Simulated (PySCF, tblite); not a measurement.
**C5H8AlNSe: geometry, infrared bands and NMR shifts**

What infrared bands and NMR shifts should C5H8AlNSe (`C#CCC[Se]C#[N+][AlH3-]`) show?

Programs: tblite 0.8.0 and PySCF 2.14.0, with density-fitted response routines of our own. Each step states its level of theory. These are calculated values for one molecule in the gas phase, unless marked as measured. Atoms are numbered from 0 throughout.

**1. The molecule as given**

16 atoms, charge 0, multiplicity 1; geometry from: force field or distance geometry start.

Bonds of the start (Å): C0–C1 1.21, C1–C2 1.47, C2–C3 1.51, C3–Se4 1.94, Se4–C5 1.89, C5–N6 1.16, N6–Al7 1.87, C0–H8 1.06, C2–H9 1.11, C2–H10 1.12, C3–H11 1.12, C3–H12 1.11, Al7–H13 1.60, Al7–H14 1.59, Al7–H15 1.61.

**2. Geometry optimisation with GFN2-xTB**

What the job is given:

```
{"job": {"kind": "relax", "xc": "GFN2-xTB", "basis": "xTB"}, "charge": 0, "multiplicity": 1}
C     -4.113600    -0.132000     1.030700
C     -3.317300     0.432700     0.324000
C     -2.318200     1.103200    -0.512300
C     -0.935600     0.537700    -0.291100
Se     0.358600     1.442200    -1.411800
C      1.767700     0.382900    -0.741600
N      2.635100    -0.262600    -0.325400
Al     4.028200    -1.310900     0.358600
H     -4.828000    -0.621800     1.645400
H     -2.335500     2.189800    -0.270100
H     -2.620300     0.971000    -1.581000
H     -0.644300     0.663600     0.782700
H     -0.932300    -0.553000    -0.517000
H      4.680600    -2.160300    -0.835700
H      5.126500    -0.363400     1.014300
H      3.440800    -2.310000     1.473100
```

On the command line:

```bash
$ OMP_NUM_THREADS=1 python probes_run.py task.json out
```

The driver reads the jobs from task.json and runs them one after another.

The log of the run:

```text
step      E/eV     max force
  0    -594.00413    2.722
  1    -594.23156    1.820
  2    -594.22452    5.720
  3    -594.40423    0.928
  4    -594.41651    1.411
  5    -594.43390    0.582
  6    -594.45216    0.503
  7    -594.46521    0.272
  8    -594.46980    0.303
  9    -594.48042    0.311
 10    -594.48843    0.284
 11    -594.49470    0.221
 12    -594.49902    0.210
 13    -594.50389    0.152
 14    -594.50678    0.146
 15    -594.50859    0.122
 16    -594.50968    0.091
 17    -594.51040    0.087
 18    -594.51106    0.075
 19    -594.51194    0.116
 20    -594.51315    0.133
 21    -594.51436    0.118
 22    -594.51508    0.065
 23    -594.51540    0.060
 24    -594.51564    0.057
 25    -594.51590    0.054
 26    -594.51614    0.046
 27    -594.51631    0.033
 28    -594.51642    0.030
 29    -594.51651    0.037
 30    -594.51660    0.035
 31    -594.51670    0.035
 32    -594.51687    0.049
 33    -594.51720    0.078
 34    -594.51783    0.114
 35    -594.51882    0.139
 36    -594.52011    0.135
 37    -594.52162    0.087
 38    -594.52306    0.075
 39    -594.52423    0.077
 40    -594.52548    0.087
 41    -594.52658    0.083
 42    -594.52784    0.095
 43    -594.52895    0.124
 44    -594.52949    0.080
 45    -594.53008    0.075
 46    -594.53032    0.058
 47    -594.53052    0.032
 48    -594.53069    0.041
 49    -594.53087    0.068
 50    -594.53100    0.054
 51    -594.53111    0.031
 52    -594.53119    0.029
 53    -594.53128    0.055
 54    -594.53142    0.079
 55    -594.53164    0.079
 56    -594.53194    0.058
 57    -594.53234    0.056
 58    -594.53290    0.085
 59    -594.53369    0.158
 60    -594.53467    0.197
 61    -594.53555    0.165
 62    -594.53604    0.069
 63    -594.53624    0.047
 64    -594.53640    0.063
 65    -594.53671    0.081
 66    -594.53740    0.087
 67    -594.53806    0.087
 68    -594.53870    0.075
 69    -594.53928    0.060
 70    -594.54007    0.086
 71    -594.54118    0.108
 72    -594.54252    0.090
 73    -594.54371    0.175
 74    -594.54449    0.158
 75    -594.54553    0.078
 76    -594.54636    0.063
 77    -594.54695    0.048
 78    -594.54739    0.089
 79    -594.54797    0.101
 80    -594.54890    0.094
 81    -594.55034    0.082
 82    -594.55144    0.110
 83    -594.55220    0.091
 84    -594.55294    0.075
 85    -594.55400    0.166
 86    -594.55558    0.222
 87    -594.55775    0.258
 88    -594.55979    0.230
 89    -594.56156    0.169
 90    -594.56311    0.092
 91    -594.56470    0.156
 92    -594.56549    0.092
 93    -594.56649    0.143
 94    -594.56735    0.100
 95    -594.56850    0.110
 96    -594.56907    0.095
 97    -594.56975    0.085
 98    -594.57020    0.066
 99    -594.57055    0.093
100    -594.57088    0.167
101    -594.57136    0.070
102    -594.57179    0.046
103    -594.57204    0.035
104    -594.57222    0.025
105    -594.57241    0.025
106    -594.57254    0.028
107    -594.57260    0.015
108    -594.57262    0.009
```

The steps of the relaxation: (not every step is listed) (the energy doesn't fall at every step)

```
step  energy from step 0 (eV)  largest force (eV/Å)
   0                   0.0000                2.7215
   1                  -0.2274                1.8204
   2                  -0.2204                5.7196
   3                  -0.4001                0.9278
   4                  -0.4124                1.4112
   5                  -0.4298                0.5817
   6                  -0.4480                0.5034
   7                  -0.4611                0.2719
   8                  -0.4657                0.3034
  17                  -0.5063                0.0873
  26                  -0.5120                0.0461
  35                  -0.5147                0.1394
  44                  -0.5254                0.0797
  53                  -0.5272                0.0554
  62                  -0.5319                0.0694
  71                  -0.5371                0.1085
  80                  -0.5448                0.0939
  89                  -0.5574                0.1694
  98                  -0.5661                0.0662
 103                  -0.5679                0.0351
 104                  -0.5681                0.0246
 105                  -0.5683                0.0249
 106                  -0.5684                0.0284
 107                  -0.5685                0.0151
 108                  -0.5685                0.0088
```

Distances of close pairs at the start and the end, largest changes first:

```
   bond  before (Å)  after (Å)  change (Å)
 N6–Al7       1.873      1.984      +0.111
 Se4–C5       1.886      1.779      -0.107
 C3–Se4       1.936      1.997      +0.060
Al7–H13       1.604      1.565      -0.040
 C3–H11       1.120      1.091      -0.028
Al7–H14       1.592      1.564      -0.028
 C2–H10       1.118      1.095      -0.023
 C3–H12       1.114      1.091      -0.023
```

The end geometry stands in the next job.

**3. Infrared spectrum with GFN2-xTB**

What the job is given:

```
{"job": {"kind": "ir", "xc": "GFN2-xTB", "basis": "xTB"}, "charge": 0, "multiplicity": 1}
C     -3.516077    -0.471685     1.220833
C     -2.878937     0.194776     0.458881
C     -2.075400     0.983877    -0.454638
C     -0.624885     0.531041    -0.351844
Se     0.507661     1.583560    -1.615199
C      2.001495     0.747896    -1.130384
N      2.940511     0.172173    -0.775854
Al     3.266677    -1.300614     0.512264
H     -4.090228    -1.046888     1.884028
H     -2.165951     2.043334    -0.192509
H     -2.449733     0.846148    -1.474823
H     -0.219663     0.692069     0.648570
H     -0.510277    -0.520116    -0.621304
H      3.788239    -2.391662    -0.480625
H      4.246499    -0.570833     1.488173
H      1.772468    -1.484133     1.027310
```

The log of the run:

```text
mode    cm-1     km/mol
  1     -60.9      0.02
  2     -14.8      1.14
  3      34.5      3.22
  4      41.8      0.24
  5      68.0      4.33
  6      71.1      1.53
  7     139.8      2.03
  8     208.6      0.13
  9     297.0      6.53
 10     302.0      0.49
 11     318.0      0.24
 12     375.7      8.77
 13     390.0     24.31
 14     392.5      9.42
 15     414.7     26.59
 16     584.1      5.52
 17     607.0      0.71
 18     651.7     26.85
 19     677.1     38.30
 20     745.0    797.96
 21     750.2      8.21
 22     765.1    366.44
 23     771.6    259.13
 24     936.3      0.58
 25     992.6      2.83
 26    1056.0      4.37
 27    1093.2      0.66
 28    1176.4     26.04
 29    1217.6      1.82
 30    1289.2     23.75
 31    1418.0      6.70
 32    1440.9      1.84
 33    1572.0    297.11
 34    1689.7    212.53
 35    1696.4    378.09
 36    2209.6    487.49
 37    2294.9      1.77
 38    2934.0     12.79
 39    2948.7     14.43
 40    2973.6      5.14
 41    2975.1      4.22
 42    3399.4     13.46
```

The strongest bands and the atoms that carry them (share of the mass-weighted mode):

| cm⁻¹ | km/mol | atoms |
| --- | --- | --- |
| 677 | 38.3 | H8 76 %, C0 11 % |
| 745 | 798.0 | H14 35 %, H13 34 %, H15 22 % |
| 765 | 366.4 | H13 39 %, H14 37 %, H15 18 % |
| 772 | 259.1 | H15 64 %, H14 16 %, H13 14 % |
| 1572 | 297.1 | H15 96 % |
| 1690 | 212.5 | H13 84 %, H14 14 % |
| 1696 | 378.1 | H14 82 %, H13 13 % |
| 2210 | 487.5 | C5 57 %, N6 43 % |

**4. Nuclear shieldings: PBE0/pcSseg-1**

Same as in step 3 but for these lines:

```diff
@@ -1,2 +1,2 @@
-{"job": {"kind": "ir", "xc": "GFN2-xTB", "basis": "xTB"}, "charge": 0, "multiplicity": 1}
+{"job": {"kind": "nmr", "xc": "PBE0", "basis": "pcSseg-1"}, "charge": 0, "multiplicity": 1}
 C     -3.516077    -0.471685     1.220833
```

Method: GIAO PBE0/pcSseg-1 NMR shielding, non-relativistic, gas phase.

The log of the run:

```text
coarse grid: 64480 points
cycle   1  E = -2892.8673929385  dE = -1.029e-01  |g| = 8.657e-01  |ddm| = 4.062e+00
cycle   2  E = -2892.6638858658  dE =  2.035e-01  |g| = 1.201e+00  |ddm| = 1.381e+00
cycle   3  E = -2892.9109664481  dE = -2.471e-01  |g| = 4.770e-01  |ddm| = 1.021e+00
cycle   4  E = -2892.9582864632  dE = -4.732e-02  |g| = 7.653e-02  |ddm| = 2.891e-01
cycle   5  E = -2892.9592312821  dE = -9.448e-04  |g| = 1.420e-02  |ddm| = 7.960e-02
cycle   6  E = -2892.9592667754  dE = -3.549e-05  |g| = 6.865e-03  |ddm| = 1.960e-02
cycle   7  E = -2892.9592786713  dE = -1.190e-05  |g| = 1.388e-03  |ddm| = 6.166e-03
cycle   8  E = -2892.9592789040  dE = -2.326e-07  |g| = 9.592e-04  |ddm| = 1.551e-03
final grid: 134976 points
cycle   9  E = -2892.9592451239  dE =  8.007e-07  |g| = 2.078e-03  |ddm| = 2.588e-03
cycle  10  E = -2892.9592409056  dE =  4.218e-06  |g| = 4.635e-03  |ddm| = 4.410e-03
cycle  11  E = -2892.9592461864  dE = -5.281e-06  |g| = 1.549e-04  |ddm| = 3.028e-03
cycle  12  E = -2892.9592461924  dE = -6.020e-09  |g| = 3.369e-05  |ddm| = 1.405e-04
cycle  13  E = -2892.9592461926  dE = -2.260e-10  |g| = 8.163e-06  |ddm| = 2.355e-05
converged SCF energy = -2892.9592461926

GIAO shielding tensors (ppm)
atom      isotropic    diamagn.    paramagn.     s11        s22        s33       span
  0 C      104.876     257.395    -152.519     31.321     34.752    248.555    217.235
  1 C      104.416     257.706    -153.290      6.268     10.807    296.173    289.905
  2 C      167.291     253.028     -85.738    153.971    164.000    183.900     29.929
  3 C      149.179     252.156    -102.977    120.988    156.041    170.507     49.519
  4 Se    1726.891    2996.076   -1269.185   1327.213   1563.222   2290.237    963.024
  5 C       49.451     270.747    -221.297    -65.068    -63.676    277.096    342.164
  6 N      -27.347     338.624    -365.971   -182.210   -172.219    272.389    454.599
  7 Al     432.821     796.440    -363.619    417.868    436.752    443.842     25.974
  8 H       29.860      33.843      -3.983     24.659     24.778     40.142     15.483
  9 H       29.150      26.755       2.395     22.965     29.944     34.540     11.575
 10 H       29.169      26.797       2.372     22.955     30.028     34.524     11.569
 11 H       27.804      33.375      -5.572     21.271     28.826     33.315     12.044
 12 H       27.790      33.364      -5.574     21.233     28.834     33.302     12.069
 13 H       27.576      29.935      -2.359     24.536     26.249     31.943      7.406
 14 H       27.618      29.934      -2.315     24.566     26.247     32.043      7.477
 15 H       27.322      32.843      -5.521     23.188     28.854     29.922      6.734
```

Wall time 97 s (1 thread of Arm Neoverse N1, shared host); peak memory 1 GiB.

The references, computed at this level on geometries of the same kind, shield at (ppm): ¹H TMS 31.72, ¹³C TMS 186.9, ¹⁵N NH3 267.7, ⁷⁷Se Me2Se 1758, ²⁷Al AlH4- 490.0. Their shielding less the atom's gives the shift. The references are single molecules in the gas phase, so shifts against H2O, NH3, PH3, H3PO4 or CFCl3 are not on the usual liquid scales and can be off by tens of ppm. Shifts against hydride references such as AlH4− lie on their own scale. Atoms listed in one row are averaged.

```csv
atoms,environment,σ (ppm),δ (ppm)
C5,nitrilium-type carbon,49.5,137.5
C1,alkyne carbon,104.4,82.5
C0,terminal alkyne carbon,104.9,82.0
C3,sp3 CH2 bonded to Se,149.2,37.7
C2,propargylic sp3 CH2,167.3,19.6
"H13, H14, H15",hydrogen on an aluminium bonded to N,27.51,4.21
"H11, H12",hydrogen on an sp3 CH2 bonded to Se,27.80,3.92
"H9, H10",hydrogen on a propargylic sp3 CH2,29.16,2.56
H8,hydrogen on a terminal alkyne carbon,29.86,1.86
Se4,selenium bonded to 2 C,1727,31
N6,donor nitrogen of a Lewis adduct,-27.3,295.1
Al7,"aluminium bonded to N, 3 H",432.8,57.1
```

The run also stored atomic charges by several schemes (e):

```csv
atoms,Mulliken,IAO,Hirshfeld,ESP fit
C0,-0.33,-0.22,-0.10,-0.31
C1,0.15,-0.03,-0.03,-0.21
C2,-0.14,-0.27,-0.05,0.31
C3,-0.29,-0.32,-0.05,-0.51
Se4,0.19,0.34,0.21,0.08
C5,0.25,0.03,0.10,0.22
N6,-0.45,-0.19,-0.09,-0.22
Al7,0.64,0.44,0.28,0.70
```

Mayer bond orders: C0–C1 2.52, C1–C2 1.13, C2–C3 1.02, C3–Se4 0.96, Se4–C5 1.08, C5–N6 2.57, N6–Al7 0.37.

Orbitals, density, ELF and potential are computed afterwards from the orbital file.

Frontier orbitals at PBE0/pcSseg-1, with the share of their density that lies nearest to each atom:

```
orbital  energy (eV)                            lies on
   HOMO        -7.19  H13, H14 about 41 % each; Al7 9 %
   LUMO        -2.44         C5 26 %; N6 21 %; Se4 20 %
```

ELF in a plane through or near 10 of the atoms.

Values, 10 rows by 14 columns:
```
0.00 0.00 0.00 0.00 0.00 0.00 0.00 0.00 0.00 0.00 0.00 0.00 0.00 0.00
0.00 0.00 0.00 0.00 0.00 0.00 0.00 0.00 0.00 0.00 0.01 0.00 0.00 0.00
0.00 0.00 0.00 0.02 0.45 0.94 0.15 0.00 0.00 0.14 0.95 0.99 0.02 0.00
0.00 0.01 0.20 0.05 0.96 1.00 0.79 0.00 0.09 0.68 0.35 0.83 0.03 0.00
0.00 0.03 0.31 0.78 0.14 0.98 0.03 0.10 0.03 0.68 0.81 0.66 0.09 0.00
0.00 0.00 0.05 0.48 0.82 0.28 0.03 0.46 0.74 0.67 0.58 0.24 0.00 0.00
0.00 0.00 0.02 0.82 0.35 0.37 0.44 0.86 0.60 0.58 0.19 0.00 0.00 0.00
0.00 0.00 0.00 0.18 0.47 0.62 0.37 0.29 0.10 0.05 0.02 0.00 0.00 0.00
0.00 0.00 0.00 0.00 0.01 0.05 0.72 0.84 0.12 0.00 0.00 0.00 0.00 0.00
0.00 0.00 0.00 0.00 0.00 0.00 0.09 0.10 0.00 0.00 0.00 0.00 0.00 0.00
```
The map spans 13.6 Å across and 10.2 Å up, centred on the molecule. Atoms in the plane (x, y in Å): C0 (3.4, 1.6), C1 (2.9, 0.5), C2 (2.2, -0.8), C3 (0.7, -0.6), Se4 (-0.2, -2.3), C5 (-1.9, -1.6), N6 (-2.9, -1.0), Al7 (-3.4, 0.9), H8 (3.9, 2.5), H15 (-2.0, 1.6).

log10 of the density (e/Å³) in the same plane.

Values, 10 rows by 14 columns:
```
-4.0 -4.0 -4.0 -4.0 -4.0 -4.0 -4.0 -4.0 -4.0 -4.0 -4.0 -4.0 -4.0 -4.0
-4.0 -4.0 -4.0 -4.0 -3.6 -3.5 -4.0 -4.0 -4.0 -3.5 -2.9 -3.0 -4.0 -4.0
-4.0 -3.6 -2.7 -2.2 -1.8 -1.8 -2.5 -3.6 -2.9 -1.8 -0.7 -0.9 -2.6 -4.0
-4.0 -2.6 -1.5 -1.1 -0.6 -0.3 -1.7 -2.7 -2.0 -0.7  0.7 -0.5 -2.3 -4.0
-3.7 -2.3 -1.0  1.2 -0.1 -0.6 -1.7 -1.3 -1.4 -0.1  0.4 -0.8 -2.3 -4.0
-4.0 -2.8 -1.7 -0.6  0.0 -0.9 -1.3  0.2  0.1  0.3 -0.4 -1.7 -3.0 -4.0
-4.0 -3.8 -2.3 -0.5  0.6  0.8 -0.3  0.0 -0.3  0.1 -1.0 -2.6 -4.0 -4.0
-4.0 -4.0 -3.4 -1.9 -1.1 -0.4  0.9  0.6 -1.3 -1.7 -2.2 -3.4 -4.0 -4.0
-4.0 -4.0 -4.0 -3.5 -2.6 -1.8 -0.8 -0.8 -1.9 -3.1 -3.7 -4.0 -4.0 -4.0
-4.0 -4.0 -4.0 -4.0 -4.0 -3.0 -2.2 -2.3 -3.1 -4.0 -4.0 -4.0 -4.0 -4.0
```
The map spans 13.6 Å across and 10.2 Å up, centred on the molecule. Atoms in the plane (x, y in Å): C0 (3.4, 1.6), C1 (2.9, 0.5), C2 (2.2, -0.8), C3 (0.7, -0.6), Se4 (-0.2, -2.3), C5 (-1.9, -1.6), N6 (-2.9, -1.0), Al7 (-3.4, 0.9), H8 (3.9, 2.5), H15 (-2.0, 1.6).

On the surface of density 0.002 e/bohr³ the electrostatic potential runs from -1.43 to 1.98 V.

**5. Results**

| quantity | value |
| --- | --- |
| strongest single infrared mode (GFN2-xTB) | 745 cm⁻¹, 798 km/mol |
| zero-point energy (GFN2-xTB) | 62.8 kcal/mol |
| ¹³C shifts against TMS (PBE0/pcSseg-1) | 137.5, 82.5, 82.0, 37.7, 19.6 ppm |
| ¹H shifts against TMS (PBE0/pcSseg-1, means over atoms taken as alike) | 4.21, 3.92, 2.56, 1.86 ppm |
| ⁷⁷Se shifts against Me2Se (PBE0/pcSseg-1) | 31 ppm |
| ¹⁵N shifts against NH3 (PBE0/pcSseg-1) | 295.1 ppm |
| ²⁷Al shifts against AlH4- (PBE0/pcSseg-1) | 57.1 ppm |
| surface potential, least and greatest | -1.43 V and 1.98 V |

In words: Relaxing lowered the energy by 0.568 eV in 108 steps; the close pair that moved most is N6–Al7, from 1.873 to 1.984 Å. The lowest mode is imaginary (61i cm⁻¹), so the xTB geometry is not a minimum. The strongest single mode, at 745 cm⁻¹, is carried by H14, H13, H15. GFN2-xTB is a fitted tight-binding method: band positions and strengths are rough. Its intensities can rank the bands wrongly. At PBE0/pcSseg-1: Shielding is most anisotropic at Se4 (span 963 ppm, paramagnetic term -1269 ppm). By nearest atom (PBE0/pcSseg-1), the HOMO sits on H13, H14 about 41 % each; Al7 9 % and the LUMO on C5 26 %; N6 21 %. Spin-orbit coupling is left out, which matters for shieldings and couplings at and beside the heavy atoms.
